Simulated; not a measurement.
**Li: properties of a relaxed candidate**

This session takes a relaxed cell of Li and sets out to see how the gap depends on the functional.

Program: an electronic-structure code. Level of theory: DFT PBE, scalar-relativistic, plane waves, PAW, unless a step names another level. These are calculated values, not measurements.

2 further runs of the same task are left out: 1 that didn't finish, 1 set aside as unsound or not needed.

### 1 Starting point

Symmetry: Fm-3m, No. 225, cubic system. The conventional cell has a = 4.322 Å, b = 4.322 Å, c = 4.322 Å, α = 90.00°, β = 90.00°, γ = 90.00°. Li (site symmetry m-3m) is surrounded by 12 Li at 3.06 Å.

Structure file:

```xyz
1
Lattice="0.0000 2.1616 2.1608 2.1610 0.0000 2.1608 2.1610 2.1616 0.0000" Properties=species:S:1:pos:R:3 pbc="T T T"
Li    2.1610    2.1616    2.1608
```

The cell was relaxed beforehand at this level, from a generated guess; it needn't be the stable form of this composition. At a tolerance of 0.05 Å it has space group Fm-3m (No. 225); it has 20.19 Å³/atom, an uncorrected energy of -0.00 eV/atom over the standard state and, on its mesh, gap none (metal).

### 2 The same geometry with r2SCAN

File input.yaml:

```yaml
crystal:
  lattice:
    - [0.0, 2.1616240828, 2.1607679895]
    - [2.1610122527, 0.0, 2.1607679895]
    - [2.1610122527, 2.1616240828, 0.0]
  atoms:
    - { symbol: Li, position: [0.5, 0.5, 0.5] }
basis:
  ecutwfc: 500
kpoints:
  mp_grid: { grid: [22, 22, 22] }
  band_path:
    path:
      - [[0.0, 0.0, 0.0], [0.0, -0.5, -0.5], [0.24985853, -0.25014147, -0.5]]
      - [[-0.24985853, 0.25014147, -0.5], [-0.5, 0.0, -0.5], [-0.5, -0.25019803, -0.75019803]]
      - [[0.5, 0.25019803, -0.24980197], [0.5, 0.5, 0.0], [0.25005656, 0.5, -0.24994344]]
      - [[-0.25005656, -0.5, -0.75005656], [0.0, -0.5, -0.5]]
    npoints: 14
hamiltonian:
  xc: r2scan
scf:
  occupations: { method: gaussian, width: 0.1 }
  n_extra_bands: 6
output:
  forces: true
  stress: true
  eigenvalues: true
  populations: true
  dos: { projected: true, de: 0.02, nscf_kmesh: { grid: [27, 27, 27] } }
  bader: true
  write_density: true
  write_potential: true
  elf: true
  volumetric_format: npy
```

On the command line:

```console
dft run input.yaml --threads 1 --pin off --max-ram 2560MiB --backend cpu --events-out ev --progress --plain --runs-dir out
```

What it wrote:

```text
Warning: RAYON_NUM_THREADS=1 ignored (pool sized by the plan → 1); use --threads N
scf.n_extra_bands = 6 over 2 filled bands (N_el = 3.0): the run solves 8 bands
Engine: dft, aarch64-unknown-linux-gnu
Pseudopotentials: kind: paw
Pseudopotential: Li, paw, valence charge 3, recommended cutoff 500 eV (meta_gga), Li.paw
Functional definition: r2SCAN
  parameter k0 = 0.174
  parameter k1 = 0.065
  parameter a1 = 4.9479
  exchange = r2scan_x(k0 = k0, k1 = k1, a1 = a1)
  correlation = r2scan_c
Crystal: 1 atoms, lattice volume = 20.187 Å³
Basis set: ecut = 500 eV, 531 PW (Γ), exchange–correlation on 96×96×96 points (64 copies of the dense FFT grid, shifted against one another)
Bands: 8, of which v1, the nominal top of the filled ones, is band 2 counted from 1 (1 counted from 0)
Symmetry: 8 space group operations
Space group: Fmmm (ITA 69), of the structure as read, at distance tolerance 2.7e-5 Å
k-points: 1530 of 10648
Non-local potential: Li, projectors of the file, l = 0: 3, l = 1: 2, l = 2: 1
PAW form: soft (Blöchl's): semilocal exchange-correlation on the pseudo side does not see the compensation charge
PAW one-centre angular grid: Li, 302 points (default); XC on 327 of its mesh's 2665 points in the sphere
Initial density: superposition of atomic densities (neutral atoms: chi_scale 0, normalization atom), corrected by the library's trained network
Initial wavefunctions: pseudopotential atomic-orbital guess
Functional: x = r2scan, c = r2scan; τ floored in thin density (d = 2e-4 eV/Å³)
SCF iter   1: F=—  HF=-205.135203 eV  |F-HF|=—  |Δ(HF+E_count)|=         —  Δρ=2.27e-3  dr2=2.86e-4  dr2_τ=3.67e-4  ethr=1.77e-3  ⟨swp⟩=4.8  Hψ=89562  notcnv=0  defer=678
preconditioner: auto → none  [metal: Δε(μ)=0.010 eV  Ē_g=14.924 eV  σ=0.100 eV  W_gap=0.06  n_scr=0 (ndim 8)  ℏωp=8.3 eV  f_vac=0.000  D(μ)=0.46/eV (n_scr^D=0)]
SCF iter   2: F=—  HF=-205.134860 eV  |F-HF|=—  |Δ(HF+E_count)|=   3.43e-4  Δρ=1.07e-3  dr2=7.16e-5  dr2_τ=5.88e-6  ethr=9.55e-6  ⟨swp⟩=2.0  Hψ=34085  notcnv=0  defer=2635
SCF iter   3: F=—  HF=-205.134861 eV  |F-HF|=—  |Δ(HF+E_count)|=   1.50e-6  Δρ=4.46e-5  dr2=2.75e-7  dr2_τ=1.32e-7  ethr=2.39e-6  ⟨swp⟩=2.0  Hψ=11924  notcnv=0  defer=2635
iter 4 did not close the SCF: its close was put off for the readings that it lacked (scf_convergence_deferred on its scf_iter line)
SCF iter   4: F=-205.134863 eV  HF=-205.134863 eV  |F-HF|=8.26e-9  |Δ(HF+E_count)|=   2.17e-6  Δρ=1.45e-5  dr2=1.09e-8  dr2_τ=1.95e-9  ethr=9.15e-9  ⟨swp⟩=2.0  Hψ=11967  notcnv=0  defer=2635
iter 5 did not close the SCF: its close was put off for the readings that it lacked (scf_convergence_deferred on its scf_iter line)
SCF iter   5: F=-205.134863 eV  HF=-205.134863 eV  |F-HF|=3.00e-10  |Δ(HF+E_count)|=   5.41e-9  Δρ=1.50e-6  dr2=1.07e-10  dr2_τ=3.92e-11  ethr=3.64e-10  ⟨swp⟩=2.0  Hψ=11954  notcnv=0  defer=2635
SCF iter   6: F=-205.134863 eV  HF=-205.134863 eV  |F-HF|=7.11e-13  |Δ(HF+E_count)|=  3.23e-10  Δρ=7.78e-8  dr2=3.49e-13  dr2_τ=2.43e-14  ethr=3.55e-12  ⟨swp⟩=6.6  Hψ=57595  notcnv=0
SCF 1 converged in 6 iterations: F = -205.134863 eV  dr2 = 3.49e-13
NSCF: frozen V_eff on 102 k-points
NSCF: frozen V_eff on 2744 k-points
SCF converged after 6 iterations
Free energy (F): -205.134863 eV
Harris-Foulkes:  -205.134863 eV  (|F-HF|=7.11e-13)
Internal energy: -205.132586 eV  (E = F + TS)
E sigma→0 (E₀):  -205.133725 eV
Entropy (-TS):   -0.002278 eV (-2.278 meV/atom)
Fermi energy:    1.100919 eV
--- Per-component energies (eV) ---
  E_band       = -94.412928
  E_kinetic    = 21.260019
  E_local      = -132.142536  (includes V_loc(G=0)·N_el)
  E_nonlocal   = -33.310555
  E_hartree    = 39.266349
  E_xc         = -9.650061
  E_vxc        = -13.745720  (∫ρ·V_xc dr)
  E_paw        = -21.820575  (= ΣΔE_a)
  E_vpaw       = -15.834263  (= ΣTr[D̂ρ^β])
  E_aug_tail   = -0.000098  (compensation charges beyond the density's cutoff)
  E_vtau       = 0.827523  (kinetic-family band-sum trace: ∫τ·v_τ [+ j·A + Jᵃ·Aᵃ] dr)
  E_ewald      = -68.735128
  E_smearing   = -0.002278  (= −TS)
  E_closure    = -0.000000  (closes the sum)
  Σ components = -205.134863   (vs F -205.134863, Δ=0.00e0)
--- Forces (eV/Å), atoms counted from 1 ---
  atom   1  Li     0.00000000     0.00000000    -0.00000000
  max |Σ_I F_I| component: 1.58e-30 eV/Å
--- Stress (GPa, compression-positive) ---
        0.520072       0.000000       0.000000
        0.000000       0.519018       0.000000
        0.000000       0.000000       0.520503
  P = ⅓ Tr σ = 0.5199 GPa (5.199 kbar)
--- Band table (eV; the first three rows and the last of 1530) ---
  k-point 0: bands = ["-47.0023", "-2.8512", "17.0215", "17.0217", "17.0221", "20.5514", "20.5526", "20.5530"]
  k-point 1: bands = ["-47.0020", "-2.8103", "16.4811", "16.9073", "16.9073", "20.0878", "20.7411", "20.7418"]
  k-point 2: bands = ["-47.0008", "-2.6876", "15.1872", "16.6281", "16.6288", "19.8988", "21.2220", "21.2226"]
  k-point 1529: bands = ["-46.9767", "2.7930", "6.0985", "10.4030", "10.4044", "12.3734", "17.9626", "33.2602"]
--- Löwdin populations: 1 site ---
  site symbol       q [e]
     0     Li      2.9072
  spilling = 0.030948 (of n_electrons = 3.000000)
--- Bader charges: 1 site ---
  site symbol  charge [e]  shift [e] shared [e]
     0     Li      0.8267     0.0001     0.0000
  maxima off the nuclei: 21, with 0.8267 electrons
  on the straight line to a nucleus their density falls by 5.9e-2 to 6.5e-2 of itself; PAW files or a low cutoff
  can make one that falls by little (a run on other files and one at a higher cutoff tell): if they did, read the shared
  charge, to which what the maxima have on the atom's side is counted
  estimated error of the sums over rays = 1.2e-3 e
```

It took 2.7 min on 1 thread of Arm Neoverse V1, shared host; peak memory 0.7 GiB.

Per atom:

```
atom  Löwdin electrons
 Li1              2.91
```

From bands.tsv, the levels nearest the Fermi level at the path's corners, in eV from the Fermi level:

```tsv
point	band 2	band 3	band 4
Γ	-3.95	15.92	15.92
Y	1.69	5.00	9.30
C0	3.81	3.81	4.71
A0	3.81	3.81	4.71
Z	1.69	4.99	9.31
B0	3.81	3.81	4.71
D0	3.81	3.81	4.71
T	1.69	5.00	9.30
G0	3.81	3.82	4.71
H0	3.81	3.82	4.71
Y	1.69	5.00	9.30
```

Counts of states by energy window (eV from the Fermi level), total and by projection:

```
from  to  total  Li 2s
  -8  -7   0.00   0.00
  -7  -6   0.00   0.00
  -6  -5   0.00   0.00
  -5  -4   0.00   0.00
  -4  -3   0.11   0.10
  -3  -2   0.22   0.21
  -2  -1   0.29   0.28
  -1   0   0.38   0.30
   0   1   0.44   0.22
   1   2   0.36   0.10
   2   3   0.19   0.02
   3   4   0.45   0.19
   4   5   0.43   0.07
   5   6   0.38   0.04
```

A further 2 or so states lie below the table's range.

Axes a, b and c in the maps are those of this run's conventional cell (a, b, c = 4.322, 4.323, 4.322 Å).

Density in a lattice plane of the grid's cell (edges 4.32 and 4.32 Å, at 0.000 of the third edge), which holds Li.

Ten even steps from '0' (0.05 e/Å³) to '9' (9.51 e/Å³):
```
000000000025652000000000
000000000001210000000000
000000000000000000000000
000000000000000000000000
000000000000000000000000
000000000000000000000000
000000000000000000000000
210000000000000000000001
652000000000000000000025
973000000000000000000037
652000000000000000000025
210000000000000000000001
000000000000000000000000
000000000000000000000000
000000000000000000000000
000000000000000000000000
000000000000000000000000
000000000001210000000000
000000000025652000000000
000000000037973000000000
```
Columns run along the first of these edges and rows up along the second, over one cell in 24 and 20 even steps from the bottom left corner. Atoms in the plane (fractional): Li at (0.00, 0.50), Li at (0.50, 0.00).

ELF in the same plane.

Ten even steps from ' ' (0.02) to '@' (1.00):
```
##********==::    ::%%@@@@@@%%::    ::==********
**********==::      --**####--      ::==********
**********++--::      ....        ::--++********
====++++++++==--::..            ::--==++++++++==
....::--==++++++==--::......::--==++++++==--::..
      ..::--==++++++++======++++++++==--::      
....      ::--++******************++--::        
##**--      ::==******************==::      --##
@@@@%%::    ::==********##********==::    ::%%@@
@@@@@@==    ..==++****######****++==..    ==@@@@
@@@@%%::    ::==********##********==::    ::%%@@
####--      ::==******************==::      --**
..        ::--++******************++--::      ..
        ::--==++++++++======++++++++==--::..    
....::--==++++++==--::......::--==++++++==--::..
====++++++++==--::            ..::--==++++++++==
**********++--::        ....      ::--++********
**********==::      --####**--      ::==********
##********==::    ::%%@@@@@@%%::    ::==********
####****++==..    ==@@@@@@@@@@==    ..==++****##
```
Columns run along the first of these edges and rows up along the second, over one cell in 24 and 20 even steps from the bottom left corner. Atoms in the plane (fractional): Li at (0.00, 0.50), Li at (0.50, 0.00).

Both are smooth fields of the valence electrons: close to the nuclei they are not physical.

Outside the cores ELF peaks at 0.71 between the atoms, 2.2 Å from Li.

### 3 Level of theory: LDA

input.yaml, as its differences from that of step 2:

```diff
@@ -8,3 +8,3 @@
 basis:
-  ecutwfc: 500
+  ecutwfc: 420
 kpoints:
@@ -19,3 +19,3 @@
 hamiltonian:
-  xc: r2scan
+  xc: lda
 scf:
```

On the command line:

```console
dft run input.yaml --threads 1 --pin off --max-ram 2560MiB --backend cpu --events-out ev --progress --plain --runs-dir out
```

What it wrote:

```text
Warning: RAYON_NUM_THREADS=1 ignored (pool sized by the plan → 1); use --threads N
scf.n_extra_bands = 6 over 2 filled bands (N_el = 3.0): the run solves 8 bands
[... 2 set-up lines as earlier in the session ...]
Pseudopotential: Li, paw, valence charge 3, recommended cutoff 420 eV (normal), Li.paw
Functional definition: SPW92
  exchange = slater_x
  correlation = pw_c
Crystal: 1 atoms, lattice volume = 20.187 Å³
Basis set: ecut = 420 eV, 411 PW (Γ)
Bands: 8, of which v1, the nominal top of the filled ones, is band 2 counted from 1 (1 counted from 0)
[... 2 set-up lines as earlier in the session ...]
k-points: 1530 of 10648
[... 2 set-up lines as earlier in the session ...]
PAW one-centre angular grid: Li, 110 points (default); XC on 64 Gauss nodes
[... 2 set-up lines as earlier in the session ...]
Functional: x = slater, c = lda
SCF iter   1: F=—  HF=-201.644246 eV  |F-HF|=—  |Δ(HF+E_count)|=         —  Δρ=4.41e-3  dr2=1.07e-3  ethr=1.77e-3  ⟨swp⟩=3.9  Hψ=79555  notcnv=0  defer=577
preconditioner: auto → none  [metal: Δε(μ)=0.005 eV  Ē_g=13.779 eV  σ=0.100 eV  W_gap=0.03  n_scr=0 (ndim 8)  ℏωp=8.3 eV  f_vac=0.000  D(μ)=0.50/eV (n_scr^D=0)]
SCF iter   2: F=—  HF=-201.640575 eV  |F-HF|=—  |Δ(HF+E_count)|=   3.67e-3  Δρ=1.73e-3  dr2=1.65e-4  ethr=3.56e-5  ⟨swp⟩=2.0  Hψ=28095  notcnv=0  defer=625
SCF iter   3: F=—  HF=-201.639960 eV  |F-HF|=—  |Δ(HF+E_count)|=   6.15e-4  Δρ=7.30e-5  dr2=1.39e-6  ethr=5.50e-6  ⟨swp⟩=2.0  Hψ=11911  notcnv=0  defer=625
SCF iter   4: F=—  HF=-201.639961 eV  |F-HF|=—  |Δ(HF+E_count)|=   3.46e-7  Δρ=3.13e-6  dr2=2.22e-9  ethr=4.65e-8  ⟨swp⟩=1.0  Hψ=9592  notcnv=0  defer=625
iter 5 did not close the SCF: its close was put off for the readings that it lacked (scf_convergence_deferred on its scf_iter line)
SCF iter   5: F=-201.639961 eV  HF=-201.639961 eV  |F-HF|=1.08e-12  |Δ(HF+E_count)|=  9.86e-10  Δρ=9.01e-8  dr2=9.86e-13  ethr=7.41e-11  ⟨swp⟩=1.3  Hψ=10162  notcnv=0  defer=625
SCF iter   6: F=-201.639961 eV  HF=-201.639961 eV  |F-HF|=2.84e-14  |Δ(HF+E_count)|=  2.16e-12  Δρ=2.99e-9  dr2=5.65e-16  ethr=1.00e-12  ⟨swp⟩=5.5  Hψ=51974  notcnv=0
SCF 1 converged in 6 iterations: F = -201.639961 eV  dr2 = 5.65e-16
NSCF: frozen V_eff on 102 k-points
NSCF: frozen V_eff on 2744 k-points
SCF converged after 6 iterations
Free energy (F): -201.639961 eV
Harris-Foulkes:  -201.639961 eV  (|F-HF|=2.84e-14)
Internal energy: -201.637481 eV  (E = F + TS)
E sigma→0 (E₀):  -201.638721 eV
Entropy (-TS):   -0.002480 eV (-2.480 meV/atom)
Fermi energy:    0.934057 eV
--- Per-component energies (eV) ---
  E_band       = -89.772607
  E_kinetic    = 21.171744
  E_local      = -131.650662  (includes V_loc(G=0)·N_el)
  E_nonlocal   = -33.089589
  E_hartree    = 38.967020
  E_xc         = -9.836213
  E_vxc        = -12.817412  (∫ρ·V_xc dr)
  E_paw        = -18.464659  (= ΣΔE_a)
  E_vpaw       = -11.320733  (= ΣTr[D̂ρ^β])
  E_aug_tail   = 0.000007  (compensation charges beyond the density's cutoff)
  E_ewald      = -68.735128
  E_smearing   = -0.002480  (= −TS)
  E_closure    = -0.000000  (closes the sum)
  Σ components = -201.639961   (vs F -201.639961, Δ=0.00e0)
--- Forces (eV/Å), atoms counted from 1 ---
  atom   1  Li     0.00000000     0.00000000     0.00000000
  max |Σ_I F_I| component: 0.00e0 eV/Å
--- Stress (GPa, compression-positive) ---
       -0.861978       0.000000       0.000000
        0.000000      -0.863274       0.000000
        0.000000       0.000000      -0.861452
  P = ⅓ Tr σ = -0.8622 GPa (-8.622 kbar)
--- Band table (eV; the first three rows and the last of 1530) ---
  k-point 0: bands = ["-44.6836", "-2.5931", "15.0617", "15.0618", "15.0621", "19.2002", "19.2012", "19.2017"]
  k-point 1: bands = ["-44.6831", "-2.5567", "14.6651", "14.9785", "14.9785", "18.6854", "19.3496", "19.3503"]
  k-point 2: bands = ["-44.6819", "-2.4476", "13.6384", "14.7647", "14.7653", "18.3917", "19.7381", "19.7387"]
  k-point 1529: bands = ["-44.6565", "2.4173", "5.6876", "9.2506", "9.2520", "11.6216", "16.3126", "30.7236"]
--- Löwdin populations: 1 site ---
  site symbol       q [e]
     0     Li      2.9012
  spilling = 0.032949 (of n_electrons = 3.000000)
--- Bader charges: 1 site ---
  site symbol  charge [e]  shift [e] shared [e]
     0     Li      0.7524     0.0011     0.0000
  maxima off the nuclei: 2, with 0.7524 electrons
  on the straight line to a nucleus their density falls by 3.1e-2 of itself; PAW files or a low cutoff
  can make one that falls by little (a run on other files and one at a higher cutoff tell): if they did, read the shared
  charge, to which what the maxima have on the atom's side is counted
  estimated error of the sums over rays = 3.5e-4 e
```

Wall time 62 s (1 thread of Arm Neoverse V1, shared host); peak memory 0.6 GiB.

Site by site:

```
atom  Löwdin electrons
 Li1              2.90
```

bands.tsv at the labelled points (eV, zero at the Fermi level; the bands nearest the Fermi level):

| point | band 2 | band 3 | band 4 |
| --- | --- | --- | --- |
| Γ | -3.53 | 14.13 | 14.13 |
| Y | 1.48 | 4.75 | 8.32 |
| C0 | 3.44 | 3.45 | 4.38 |
| A0 | 3.44 | 3.45 | 4.38 |
| Z | 1.48 | 4.75 | 8.32 |
| B0 | 3.44 | 3.45 | 4.39 |
| D0 | 3.44 | 3.45 | 4.39 |
| T | 1.48 | 4.75 | 8.32 |
| G0 | 3.45 | 3.45 | 4.39 |
| H0 | 3.45 | 3.45 | 4.39 |
| Y | 1.48 | 4.75 | 8.32 |

Counts of states by energy window (eV from the Fermi level), total and by projection:

```
from  to  total  Li 2s
  -8  -7   0.00   0.00
  -7  -6   0.00   0.00
  -6  -5   0.00   0.00
  -5  -4   0.00   0.00
  -4  -3   0.05   0.05
  -3  -2   0.22   0.21
  -2  -1   0.31   0.30
  -1   0   0.42   0.33
   0   1   0.47   0.24
   1   2   0.38   0.09
   2   3   0.15   0.01
   3   4   0.60   0.22
   4   5   0.45   0.06
   5   6   0.40   0.03
```

Below -8 eV lie 2 or so more states.

The maps below are laid out on this run's own conventional cell (a, b, c = 4.322, 4.323, 4.322 Å).

Density in a lattice plane of the grid's cell (edges 4.32 and 4.32 Å, at 0.000 of the third edge), which holds Li.

Ten even steps from '0' (0.05 e/Å³) to '9' (9.40 e/Å³):
```
000000000025652000000000
000000000001210000000000
000000000000000000000000
000000000000000000000000
000000000000000000000000
000000000000000000000000
000000000000000000000000
210000000000000000000001
652000000000000000000025
973000000000000000000037
652000000000000000000025
210000000000000000000001
000000000000000000000000
000000000000000000000000
000000000000000000000000
000000000000000000000000
000000000000000000000000
000000000001210000000000
000000000025652000000000
000000000037973000000000
```
Columns run along the first of these edges and rows up along the second, over one cell in 24 and 20 even steps from the bottom left corner. Atoms in the plane (fractional): Li at (0.00, 0.50), Li at (0.50, 0.00).

ELF in the same plane.

Ten even steps from '0' (0.02) to '9' (1.00):
```
666654100279998200145666
666654200036773000245666
666655310001100001355666
444555431000000023455544
112344544321112344544321
000013455544444555432000
110001355666666655310000
763000245666666654200037
997200145666666654100289
999400135666666653100499
998200145666666654100279
773000245666666654200036
100001355666666655310001
000023455544444555431000
112344544321112344544321
444555432000000013455544
666655310000110001355666
666654200037763000245666
666654100289997200145666
666653100499999400135666
```
Columns run along the first of these edges and rows up along the second, over one cell in 24 and 20 even steps from the bottom left corner. Atoms in the plane (fractional): Li at (0.00, 0.50), Li at (0.50, 0.00).

Both are smooth fields of the valence electrons: close to the nuclei they are not physical.

Maxima of ELF outside the ion cores: 0.70 between the atoms, 2.2 Å from Li.

### 4 The levels side by side

```
 level  gap (eV)  pressure (GPa)  CPU time  against the first
   PBE      0.00             0.0      63 s                × 1
r2SCAN      0.00             0.5   2.7 min              × 2.5
   LDA      0.00            -0.9      62 s             × 0.98
```

All at the geometry relaxed with the first.

### 5 Results

```
                          quantity                 value
                      gap (r2SCAN)          none (metal)
states at the Fermi level (r2SCAN)  0.48 per eV per cell
                         gap (LDA)          none (metal)
   states at the Fermi level (LDA)  0.54 per eV per cell
```

In words: All levels find a metal. At this fixed cell LDA gives -0.9 GPa, so it would relax to a smaller volume. r2SCAN cost 2.5 times the CPU time of PBE on a shared host.
